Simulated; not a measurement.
# Zr3SiO8: further runs on a relaxed guess, part 2 of 3

This session takes a relaxed cell of Zr3SiO8 and sets out to see whether it has a gap, which orbitals make up the states near it and how charge is shared, tighten the relaxation and test it by its phonons.

DFT PBE, scalar-relativistic, plane waves, PAW. Earlier steps stand in the parts before.

### 4 Tight relaxation for the response runs, on the response runs' mesh and smearing

Contents of input.yaml:

```yaml
crystal:
  lattice:
    - [6.2903019968, 0.0, 0.0]
    - [0.0, 3.3406222313, 3.3392135138]
    - [0.0, -3.3406222313, 3.3392135138]
  atoms:
    - { symbol: Zr, position: [0.2607302365, 0.994495292, 0.994495292] }
    - { symbol: Zr, position: [0.0, 0.4826625199, 0.4826625199] }
    - { symbol: Zr, position: [0.7392697635, 0.994495292, 0.994495292] }
    - { symbol: Si, position: [0.5, 0.5026770556, 0.5026770556] }
    - { symbol: O, position: [0.0, 0.8170589099, 0.203188629] }
    - { symbol: O, position: [0.7183524472, 0.6834129747, 0.6834129747] }
    - { symbol: O, position: [0.5, 0.2203737288, 0.7823097825] }
    - { symbol: O, position: [0.2830117203, 0.3179564203, 0.3179564203] }
    - { symbol: O, position: [0.7169882797, 0.3179564203, 0.3179564203] }
    - { symbol: O, position: [0.0, 0.203188629, 0.8170589099] }
    - { symbol: O, position: [0.2816475528, 0.6834129747, 0.6834129747] }
    - { symbol: O, position: [0.5, 0.7823097825, 0.2203737288] }
basis:
  ecutwfc: 420
kpoints:
  mp_grid: { grid: [4, 6, 6] }
hamiltonian:
  xc: pbe
scf:
  occupations: { method: fixed }
output:
  forces: true
  stress: true
  eigenvalues: true
relax:
  adjacent_minimum: "off"
  f_tol: 0.001
  max_steps: 60
  cell: { stress_tol: 0.01 }
```

Launch:

```
$ dft run input.yaml --threads 1 --pin off --max-ram 2560MiB --backend cpu --events-out ev --progress --plain --runs-dir out
```

Standard output:

```text
Warning: RAYON_NUM_THREADS=1 ignored (pool sized by the plan → 1); use --threads N
Engine: dft, x86_64-unknown-linux-gnu
Pseudopotentials: kind: paw
Pseudopotential: Zr, paw, valence charge 12, recommended cutoff 420 eV (normal), Zr.paw
Pseudopotential: Si, paw, valence charge 4, recommended cutoff 420 eV (normal), Si.paw
Pseudopotential: O, paw, valence charge 6, recommended cutoff 420 eV (normal), O.paw
Functional definition: PBE
  parameter kappa = 0.804
  parameter beta = 0.06672455060314922
  exchange = pbe_x(kappa = kappa, mu = beta*pi^2/3)
  correlation = pbe_c(beta = beta)
Crystal: 12 atoms, lattice volume = 140.337 Å³
Basis set: ecut = 420 eV, 2757 PW (Γ), exchange–correlation on 90×64×64 points (8 copies of the dense FFT grid, shifted against one another)
Bands: 56, of which v1, the nominal top of the filled ones, is band 44 counted from 1 (43 counted from 0)
Symmetry: 4 space group operations
Space group: Amm2 (ITA 38), of the structure as read, at distance tolerance 5.2e-5 Å
k-points: 39 of 144 (time reversal used)
Non-local potential: Zr, projectors of the file, l = 0: 3, l = 1: 2, l = 2: 2, l = 3: 2
Non-local potential: Si, projectors of the file, l = 0: 2, l = 1: 2, l = 2: 2
Non-local potential: O, projectors of the file, l = 0: 2, l = 1: 2, l = 2: 1
PAW form: soft (Blöchl's): semilocal exchange-correlation on the pseudo side does not see the compensation charge
PAW one-centre angular grid: Zr, 590 points (default); XC on 64 Gauss nodes
PAW one-centre angular grid: Si, 110 points (default); XC on 64 Gauss nodes
PAW one-centre angular grid: O, 110 points (default); XC on 64 Gauss nodes
Initial density: superposition of atomic densities (neutral atoms: chi_scale 0, normalization atom), corrected by the library's trained network
Initial wavefunctions: pseudopotential atomic-orbital guess
Functional: x = pbe(κ = 0.804, μ = 0.2195149727645171), c = pbe(β = 0.06672455060314922)
SCF iter   1: F=—  HF=-17743.957716 eV  |F-HF|=—  |Δ(HF+E_count)|=         —  Δρ=4.12e-3  dr2=2.12e-2  ethr=1.77e-3  ⟨swp⟩=5.0  Hψ=7656  notcnv=0  defer=342
preconditioner: auto → Resta (q_TF=auto, 2.524 Å⁻¹)  ε∞=4.2  [insulator: Δε(μ)=2.587 eV  Ē_g=15.956 eV  n_scr=36 (ndim 8)  ℏωp=28.4 eV  f_vac=0.004  ε∞_Penn≈4.2]
SCF iter   2: F=—  HF=-17743.953507 eV  |F-HF|=—  |Δ(HF+E_count)|=   4.21e-3  Δρ=2.15e-3  dr2=3.65e-3  ethr=2.41e-5  ⟨swp⟩=2.0  Hψ=4295  notcnv=0  defer=390
SCF iter   3: F=—  HF=-17743.953679 eV  |F-HF|=—  |Δ(HF+E_count)|=   1.71e-4  Δρ=8.60e-4  dr2=7.75e-4  ethr=4.15e-6  ⟨swp⟩=2.0  Hψ=3077  notcnv=0  defer=390
SCF iter   4: F=—  HF=-17743.953724 eV  |F-HF|=—  |Δ(HF+E_count)|=   4.55e-5  Δρ=2.43e-4  dr2=5.56e-5  ethr=8.80e-7  ⟨swp⟩=2.0  Hψ=3181  notcnv=0  defer=308
SCF iter   5: F=—  HF=-17743.953681 eV  |F-HF|=—  |Δ(HF+E_count)|=   4.28e-5  Δρ=9.93e-5  dr2=1.15e-5  ethr=6.32e-8  ⟨swp⟩=2.0  Hψ=3616  notcnv=0  defer=134
SCF iter   6: F=—  HF=-17743.953683 eV  |F-HF|=—  |Δ(HF+E_count)|=   1.38e-6  Δρ=3.99e-5  dr2=1.94e-6  ethr=1.31e-8  ⟨swp⟩=2.0  Hψ=3259  notcnv=0  defer=134
SCF iter   7: F=—  HF=-17743.953683 eV  |F-HF|=—  |Δ(HF+E_count)|=   5.36e-7  Δρ=1.06e-5  dr2=1.11e-7  ethr=2.20e-9  ⟨swp⟩=2.0  Hψ=3041  notcnv=0  defer=135
SCF iter   8: F=-17743.953683 eV  HF=-17743.953683 eV  |F-HF|=3.20e-9  |Δ(HF+E_count)|=   1.59e-7  Δρ=2.69e-6  dr2=8.97e-9  ethr=1.14e-10  ⟨swp⟩=12.4  Hψ=9354  notcnv=0
SCF 1 converged in 8 iterations: F = -17743.953683 eV  dr2 = 8.97e-9
relax step   1: F+E_penalty+E_count = -17743.95368330 eV  Δ(F+E_penalty+E_count) = +0.000e0 eV  max|allowed force component| = 6.674e-3 eV/Å  Δτ_max = 0.0000 Å  P = +0.005 GPa  Ω = 140.337 Å³  (8 SCF iters, dr2 threshold 1.00e-7 eV, accepted)
Crystal: 12 atoms, lattice volume = 140.346 Å³
Initial density: handed on by an earlier stage of this run
Initial wavefunctions: those handed on with the density
iter 1 solved again at ethr=2.67e-9 eV; its pass at ethr=3.10e-3 eV (dr2=2.35e-6 eV) is discarded
SCF iter   1: F=—  HF=-17743.953737 eV  |F-HF|=—  |Δ(HF+E_count)|=         —  Δρ=5.27e-5  dr2=2.52e-6  ethr=2.67e-9  ⟨swp⟩=2.1  Hψ=7755  notcnv=0  defer=21
preconditioner: auto → Resta (q_TF=auto, 2.524 Å⁻¹)  ε∞=4.2  [insulator: Δε(μ)=2.542 eV  Ē_g=15.927 eV  n_scr=36 (ndim 8)  ℏωp=28.4 eV  f_vac=0.003  ε∞_Penn≈4.2]
SCF iter   2: F=—  HF=-17743.953658 eV  |F-HF|=—  |Δ(HF+E_count)|=   7.94e-5  Δρ=2.69e-5  dr2=6.65e-7  ethr=2.67e-9  ⟨swp⟩=2.6  Hψ=3899  notcnv=0  defer=21
SCF iter   3: F=—  HF=-17743.953657 eV  |F-HF|=—  |Δ(HF+E_count)|=   9.28e-8  Δρ=8.46e-6  dr2=8.46e-8  ethr=7.56e-10  ⟨swp⟩=2.0  Hψ=3469  notcnv=0  defer=21
SCF iter   4: F=—  HF=-17743.953657 eV  |F-HF|=—  |Δ(HF+E_count)|=   1.02e-8  Δρ=2.94e-6  dr2=1.10e-8  ethr=9.61e-11  ⟨swp⟩=2.0  Hψ=3259  notcnv=0  defer=21
SCF iter   5: F=-17743.953657 eV  HF=-17743.953657 eV  |F-HF|=3.06e-10  |Δ(HF+E_count)|=  5.28e-10  Δρ=6.97e-7  dr2=6.90e-10  ethr=3.16e-12  ⟨swp⟩=8.6  Hψ=10135  notcnv=0
SCF 2 converged in 5 iterations: F = -17743.953657 eV  dr2 = 6.90e-10
relax step   2: F+E_penalty+E_count = -17743.95365744 eV  Δ(F+E_penalty+E_count) = +2.585e-5 eV  max|allowed force component| = 7.229e-3 eV/Å  Δτ_max = 0.0007 Å  P = +0.003 GPa  Ω = 140.346 Å³  energy of the carried Pulay correction = -3.612e-5 eV  (5 SCF iters, dr2 threshold 2.78e-9 eV, accepted)
Crystal: 12 atoms, lattice volume = 140.370 Å³
iter 1 solved again at ethr=2.48e-8 eV; its pass at ethr=3.10e-3 eV (dr2=2.18e-5 eV) is discarded
SCF iter   1: F=—  HF=-17743.953649 eV  |F-HF|=—  |Δ(HF+E_count)|=         —  Δρ=1.58e-4  dr2=2.24e-5  ethr=2.48e-8  ⟨swp⟩=2.6  Hψ=7337  notcnv=0  defer=128
preconditioner: auto → Resta (q_TF=auto, 2.524 Å⁻¹)  ε∞=4.2  [insulator: Δε(μ)=2.541 eV  Ē_g=15.926 eV  n_scr=36 (ndim 8)  ℏωp=28.4 eV  f_vac=0.003  ε∞_Penn≈4.2]
SCF iter   2: F=—  HF=-17743.953567 eV  |F-HF|=—  |Δ(HF+E_count)|=   8.17e-5  Δρ=7.84e-5  dr2=5.38e-6  ethr=2.48e-8  ⟨swp⟩=2.0  Hψ=3554  notcnv=0  defer=128
SCF iter   3: F=—  HF=-17743.953568 eV  |F-HF|=—  |Δ(HF+E_count)|=   8.12e-7  Δρ=3.85e-5  dr2=1.68e-6  ethr=6.11e-9  ⟨swp⟩=2.0  Hψ=3586  notcnv=0  defer=128
SCF iter   4: F=—  HF=-17743.953568 eV  |F-HF|=—  |Δ(HF+E_count)|=   2.62e-7  Δρ=7.42e-6  dr2=7.36e-8  ethr=1.91e-9  ⟨swp⟩=2.0  Hψ=3147  notcnv=0  defer=128
SCF iter   5: F=—  HF=-17743.953568 eV  |F-HF|=—  |Δ(HF+E_count)|=   1.85e-8  Δρ=2.16e-6  dr2=5.30e-9  ethr=8.36e-11  ⟨swp⟩=2.0  Hψ=3530  notcnv=0  defer=128
SCF iter   6: F=-17743.953568 eV  HF=-17743.953568 eV  |F-HF|=1.27e-9  |Δ(HF+E_count)|=   1.62e-9  Δρ=1.38e-6  dr2=2.16e-9  ethr=3.71e-12  ⟨swp⟩=10.2  Hψ=10576  notcnv=0
SCF 3 converged in 6 iterations: F = -17743.953568 eV  dr2 = 2.16e-9
relax step   3: F+E_penalty+E_count = -17743.95356778 eV  Δ(F+E_penalty+E_count) = +8.966e-5 eV  max|allowed force component| = 6.947e-3 eV/Å  Δτ_max = 0.0016 Å  P = -0.007 GPa  Ω = 140.370 Å³  energy of the carried Pulay correction = -1.405e-4 eV  (6 SCF iters, dr2 threshold 3.27e-9 eV, accepted)
[... from here on, the SCF cycles and remarks between the steps are left out ...]
relax step   4: F+E_penalty+E_count = -17743.95359172 eV  Δ(F+E_penalty+E_count) = -2.394e-5 eV  max|allowed force component| = 5.174e-3 eV/Å  Δτ_max = 0.0007 Å  P = +0.002 GPa  Ω = 140.366 Å³  energy of the carried Pulay correction = -1.226e-4 eV  (5 SCF iters, dr2 threshold 3.02e-9 eV, accepted)
relax step   5: F+E_penalty+E_count = -17743.95361406 eV  Δ(F+E_penalty+E_count) = -2.234e-5 eV  max|allowed force component| = 6.158e-3 eV/Å  Δτ_max = 0.0015 Å  P = +0.007 GPa  Ω = 140.364 Å³  energy of the carried Pulay correction = -1.113e-4 eV  (6 SCF iters, dr2 threshold 1.67e-9 eV, accepted)
relax step   6: F+E_penalty+E_count = -17743.95362173 eV  Δ(F+E_penalty+E_count) = -7.665e-6 eV  max|allowed force component| = 5.156e-3 eV/Å  Δτ_max = 0.0021 Å  P = +0.009 GPa  Ω = 140.364 Å³  energy of the carried Pulay correction = -1.131e-4 eV  (6 SCF iters, dr2 threshold 2.37e-9 eV, accepted)
relax step   7: F+E_penalty+E_count = -17743.95358662 eV  Δ(F+E_penalty+E_count) = +3.510e-5 eV  max|allowed force component| = 6.433e-3 eV/Å  Δτ_max = 0.0012 Å  P = -0.004 GPa  Ω = 140.373 Å³  energy of the carried Pulay correction = -1.519e-4 eV  (6 SCF iters, dr2 threshold 1.66e-9 eV, accepted)
relax step   8: F+E_penalty+E_count = -17743.95357343 eV  Δ(F+E_penalty+E_count) = +1.320e-5 eV  max|allowed force component| = 2.028e-3 eV/Å  Δτ_max = 0.0005 Å  P = -0.004 GPa  Ω = 140.376 Å³  energy of the carried Pulay correction = -1.660e-4 eV  (5 SCF iters, dr2 threshold 2.59e-9 eV, accepted)
relax step   9: F+E_penalty+E_count = -17743.95361574 eV  Δ(F+E_penalty+E_count) = -4.231e-5 eV  max|allowed force component| = 2.188e-3 eV/Å  Δτ_max = 0.0003 Å  P = +0.009 GPa  Ω = 140.367 Å³  energy of the carried Pulay correction = -1.245e-4 eV  (5 SCF iters, dr2 threshold 1.27e-9 eV, accepted)
relax step  10: F+E_penalty+E_count = -17743.95359160 eV  Δ(F+E_penalty+E_count) = +2.413e-5 eV  max|allowed force component| = 2.623e-4 eV/Å  Δτ_max = 0.0002 Å  P = +0.001 GPa  Ω = 140.373 Å³  energy of the carried Pulay correction = -1.493e-4 eV  (5 SCF iters, dr2 threshold 7.19e-10 eV, accepted)
relax step  11: F+E_penalty+E_count = -17743.95373198 eV  Δ(F+E_penalty+E_count) = -1.404e-4 eV  max|allowed force component| = 2.732e-4 eV/Å  Δτ_max = 0.0000 Å  P = +0.002 GPa  Ω = 140.373 Å³  stress off target by 1.70e-2 GPa  SCF on the basis re-selected at this cell (its energy is not comparable with the rows above)  (6 SCF iters)
relax step  12: F+E_penalty+E_count = -17743.95370827 eV  Δ(F+E_penalty+E_count) = +2.372e-5 eV  max|allowed force component| = 9.288e-4 eV/Å  Δτ_max = 0.0004 Å  P = -0.001 GPa  Ω = 140.378 Å³  energy of the carried Pulay correction = -2.468e-5 eV  (5 SCF iters, dr2 threshold 7.23e-10 eV, accepted)
iter 1 solved again at ethr=8.56e-8 eV; its pass at ethr=3.10e-3 eV (dr2=7.53e-5 eV) is discarded
SCF iter   1: F=—  HF=-17743.953803 eV  |F-HF|=—  |Δ(HF+E_count)|=         —  Δρ=2.83e-6  dr2=3.34e-9  ethr=8.56e-8  ⟨swp⟩=3.0  Hψ=13655  notcnv=0  defer=390
eigensolver tolerance schedule: the retry pair's looser diagonalisation over-reported the residual by 22581.65 of it (diagonalisation noise at 1.66 of the residual, at the tolerance the schedule requests for it); recorded, not acted on — ethr = c·dr2/N_el stays at c = 1.0e-1
preconditioner: auto → Resta (q_TF=auto, 2.524 Å⁻¹)  ε∞=4.2  [insulator: Δε(μ)=2.536 eV  Ē_g=15.933 eV  n_scr=36 (ndim 8)  ℏωp=28.4 eV  f_vac=0.003  ε∞_Penn≈4.2]
SCF iter   2: F=—  HF=-17743.953724 eV  |F-HF|=—  |Δ(HF+E_count)|=   7.86e-5  Δρ=1.89e-6  dr2=2.04e-9  ethr=3.79e-12  ⟨swp⟩=3.1  Hψ=5444  notcnv=0  defer=233
SCF iter   3: F=—  HF=-17743.953724 eV  |F-HF|=—  |Δ(HF+E_count)|=  1.60e-10  Δρ=1.22e-6  dr2=5.68e-10  ethr=2.32e-12  ⟨swp⟩=2.8  Hψ=3252  notcnv=0  defer=233
SCF iter   4: F=—  HF=-17743.953724 eV  |F-HF|=—  |Δ(HF+E_count)|=  6.04e-10  Δρ=4.41e-7  dr2=1.13e-10  ethr=1.00e-12  ⟨swp⟩=1.1  Hψ=2177  notcnv=0  defer=233
SCF iter   5: F=-17743.953724 eV  HF=-17743.953724 eV  |F-HF|=7.28e-12  |Δ(HF+E_count)|=  7.28e-11  Δρ=6.09e-8  dr2=3.75e-12  ethr=1.00e-12  ⟨swp⟩=13.3  Hψ=12643  notcnv=0
SCF 13 converged in 5 iterations: F = -17743.953724 eV  dr2 = 3.75e-12
relax step  13: F+E_penalty+E_count = -17743.95372418 eV  Δ(F+E_penalty+E_count) = -1.592e-5 eV  max|allowed force component| = 9.338e-4 eV/Å  Δτ_max = 0.0000 Å  P = -0.001 GPa  Ω = 140.378 Å³  stress off target by 2.09e-3 GPa  SCF on the basis re-selected at this cell (its energy is not comparable with the rows above)  (5 SCF iters)
basis re-selected at this cell: Δ(F+E_penalty+E_count) = -1.592e-5 eV, ΔP = +0.000 GPa vs the last step (what re-selecting the basis moved, of the pressure what is left beyond the Pulay correction that the steps carried, after the strain that the cell walked since its last selection, with what the two solves' SCF thresholds leave and, on support functions, any second-order correction that the steps lacked; it is no measure of the basis error at this ecutwfc). This SCF's stress stands 2.09e-3 GPa from its target on what of the cell is left free (relax.cell.stress_tol is 1.00e-2 GPa) and its largest allowed force component is 9.34e-4 eV/Å (relax.f_tol is 1.00e-3 eV/Å): within both
SCF converged after 5 iterations
Free energy (F): -17743.953724 eV
Harris-Foulkes:  -17743.953724 eV  (|F-HF|=7.28e-12)
Internal energy: -17743.953724 eV  (E = F + TS)
E sigma→0 (E₀):  -17743.953724 eV
Fermi energy:    9.434234 eV
--- Per-component energies (eV) ---
  E_band       = -349.407571
  E_kinetic    = 2459.299050
  E_local      = -4744.037360  (includes V_loc(G=0)·N_el)
  E_nonlocal   = 630.533759
  E_hartree    = 1606.053269
  E_xc         = -1137.649579
  E_vxc        = -1382.365552  (∫ρ·V_xc dr)
  E_paw        = -10636.300413  (= ΣΔE_a)
  E_vpaw       = -524.964004  (= ΣTr[D̂ρ^β])
  E_aug_tail   = 0.020018  (compensation charges beyond the density's cutoff)
  E_ewald      = -5921.872468
  E_smearing   = -0.000000  (= −TS)
  E_closure    = 0.000000  (closes the sum)
  Σ components = -17743.953724   (vs F -17743.953724, Δ=0.00e0)
--- Forces (eV/Å), atoms counted from 1 ---
  atom   1  Zr     0.00093377     0.00000000     0.00005756
  atom   2  Zr     0.00000000     0.00000000    -0.00012870
  atom   3  Zr    -0.00093377     0.00000000     0.00005756
  atom   4  Si     0.00000000     0.00000000    -0.00014122
  atom   5  O      0.00000000     0.00007022    -0.00005505
  atom   6  O      0.00033912     0.00000000     0.00004185
  atom   7  O      0.00000000     0.00052975     0.00001086
  atom   8  O     -0.00028340     0.00000000     0.00007949
  atom   9  O      0.00028340     0.00000000     0.00007949
  atom  10  O      0.00000000    -0.00007022    -0.00005505
  atom  11  O     -0.00033912     0.00000000     0.00004185
  atom  12  O      0.00000000    -0.00052975     0.00001086
  max |Σ_I F_I| component: 5.04e-7 eV/Å
--- Stress (GPa, compression-positive) ---
       -0.002095       0.000000       0.000000
        0.000000       0.000991       0.000000
        0.000000       0.000000      -0.000930
  P = ⅓ Tr σ = -0.0007 GPa (-0.007 kbar)
--- Band table (eV; the first three rows and the last of 39) ---
  k-point 0: bands = ["-38.8818", "-38.6158", "-38.5352", "-17.5008", "-17.2362", "-17.1269", "-17.0402", "-16.8019", "-16.6978", "-16.6674", "-16.5933", "-16.4467", "-9.2062", "-7.9755", "-7.7211", "-7.6159", "-7.0065", "-6.8961", "-6.8371", "-6.7981", "2.0780", "3.9153", "4.0519", "4.5938", "4.7705", "4.9013", "5.0898", "5.3950", "5.6314", "6.1449", "6.1787", "6.2842", "6.7152", "6.7938", "7.2218", "7.2281", "7.3861", "7.4898", "8.0302", "8.2692", "8.6428", "8.6503", "8.9274", "9.4342", "11.9703", "12.7048", "13.6268", "13.8930", "13.9641", "14.0063", "14.0222", "14.8535", "14.9943", "15.7073", "16.8126", "16.8793"]
  k-point 1: bands = ["-38.8815", "-38.6160", "-38.5351", "-17.5217", "-17.1977", "-17.1161", "-17.0546", "-16.8235", "-16.7126", "-16.6536", "-16.5926", "-16.4468", "-9.1132", "-8.0872", "-7.5835", "-7.5754", "-7.1117", "-7.0044", "-6.9508", "-6.6747", "2.1868", "3.9256", "4.0902", "4.6360", "4.8249", "5.1068", "5.1999", "5.2702", "5.4910", "5.9408", "6.3063", "6.5121", "6.7048", "6.9872", "7.2108", "7.3258", "7.3990", "7.4882", "7.8465", "8.1532", "8.3956", "8.5398", "8.6984", "9.3392", "12.1086", "12.7232", "13.4593", "13.6164", "14.0629", "14.0941", "14.2233", "14.9277", "14.9810", "16.0086", "16.8055", "17.0828"]
  k-point 2: bands = ["-38.8810", "-38.6163", "-38.5351", "-17.5541", "-17.1190", "-17.0909", "-17.0807", "-16.8792", "-16.7444", "-16.6295", "-16.5899", "-16.4473", "-8.9017", "-8.1356", "-7.6186", "-7.4633", "-7.3406", "-7.0911", "-6.9834", "-6.6535", "2.3701", "3.8836", "4.4966", "4.6339", "4.8605", "5.1284", "5.2857", "5.5425", "5.6452", "5.8584", "6.3523", "6.4567", "6.9216", "6.9298", "6.9578", "7.1604", "7.5078", "7.6332", "7.7989", "7.8660", "8.0554", "8.2841", "8.5294", "9.0878", "12.1555", "12.7314", "13.2395", "13.3955", "14.1672", "14.3306", "14.4368", "14.8677", "15.0769", "16.6015", "16.9137", "17.1131"]
  k-point 38: bands = ["-38.8805", "-38.5911", "-38.5604", "-17.2335", "-17.1453", "-17.0842", "-17.0419", "-16.9185", "-16.7980", "-16.7386", "-16.6428", "-16.6406", "-8.5581", "-8.0754", "-7.7570", "-7.4492", "-7.3310", "-7.2372", "-6.9461", "-6.6657", "2.1192", "3.7076", "3.9459", "4.0694", "4.3810", "5.3660", "5.4537", "5.4724", "6.4726", "6.5034", "6.5251", "6.9746", "6.9908", "7.1207", "7.4695", "7.4886", "7.5397", "7.7209", "7.8872", "8.0487", "8.0599", "8.1203", "8.5021", "8.5204", "12.6204", "12.8754", "13.3062", "13.6141", "13.8530", "14.1994", "14.1995", "14.3490", "14.4061", "15.8844", "16.3470", "16.9740"]
--- Relaxed structure (11 steps of the walk, 11 accepted, 2 SCFs on fresh bases) ---
  F+E_penalty+E_count = -17743.95372418 eV   max|allowed force component| = 9.338e-4 eV/Å   (the final SCF, on the basis selected at the relaxed cell)
  cell:  # Å, volume = 140.3780 Å³
    - [6.288321532094503, 0.0, 0.0]
    - [0.0, 3.3423130305076523, 3.3395434319512045]
    - [0.0, -3.3423130305076523, 3.3395434319512045]
  atoms:
    - { symbol: Zr, position: [0.26073452552595144, 0.9948587451258446, 0.9948587451258446] }
    - { symbol: Zr, position: [-1.5709978720143107e-22, 0.48394032135868226, 0.48394032135868226] }
    - { symbol: Zr, position: [0.7392654744740486, 0.9948587451258446, 0.9948587451258446] }
    - { symbol: Si, position: [0.5, 0.5024731270671112, 0.5024731270671112] }
    - { symbol: O, position: [-1.5709978720143107e-22, 0.8162649070057488, 0.20229615810724028] }
    - { symbol: O, position: [0.7183444516463455, 0.6833919901391481, 0.6833919901391481] }
    - { symbol: O, position: [0.5, 0.22027817278321166, 0.7823003650250737] }
    - { symbol: O, position: [0.28290335676606143, 0.31797273891147326, 0.31797273891147326] }
    - { symbol: O, position: [0.7170966432339386, 0.31797273891147326, 0.31797273891147326] }
    - { symbol: O, position: [-1.5709978720143107e-22, 0.20229615810724028, 0.8162649070057488] }
    - { symbol: O, position: [0.28165554835365453, 0.6833919901391481, 0.6833919901391481] }
    - { symbol: O, position: [0.5, 0.7823003650250737, 0.22027817278321166] }
```

Run time: 2.4 min. Hardware: 1 thread of AMD EPYC 9R45 (Zen 5), shared host; peak memory 0.55 GiB.

The steps of the relaxation:

```
step  energy from step 1 (eV/cell)  largest force component (eV/Å)  pressure (GPa)  volume (Å³)
   1                        0.0000                          0.0067            0.01       140.34
   2                        0.0000                          0.0072            0.00       140.35
   3                        0.0001                          0.0069           -0.01       140.37
   4                        0.0001                          0.0052            0.00       140.37
   5                        0.0001                          0.0062            0.01       140.36
   6                        0.0001                          0.0052            0.01       140.36
   7                        0.0001                          0.0064            0.00       140.37
   8                        0.0001                          0.0020            0.00       140.38
   9                        0.0001                          0.0022            0.01       140.37
  10                        0.0001                          0.0003            0.00       140.37
  11                        0.0000                          0.0003            0.00       140.37
  12                        0.0000                          0.0009            0.00       140.38
  13                        0.0000                          0.0009            0.00       140.38
```

Step 1 is the start. Steps 11, 13 each repeat the geometry before them on a plane-wave basis chosen anew, so the energy can jump there without any move.

Lengths and angles in the start's conventional setting:

|  | before | after | change |
| --- | --- | --- | --- |
| a (Å) | 6.290 | 6.288 | 0.0 % |
| b (Å) | 6.681 | 6.685 | +0.1 % |
| c (Å) | 6.678 | 6.679 | 0.0 % |
| volume (Å³/atom) | 11.69 | 11.70 | 0.0 % |
| shortest distance (Å) | 1.829 | 1.829 | 0.0 % |
| space group (0.01 Å) | Amm2 | Amm2 | same |

The run keeps the 4 symmetry operations of the start, so it could not have lowered the symmetry.

[end of part 2 of 3]
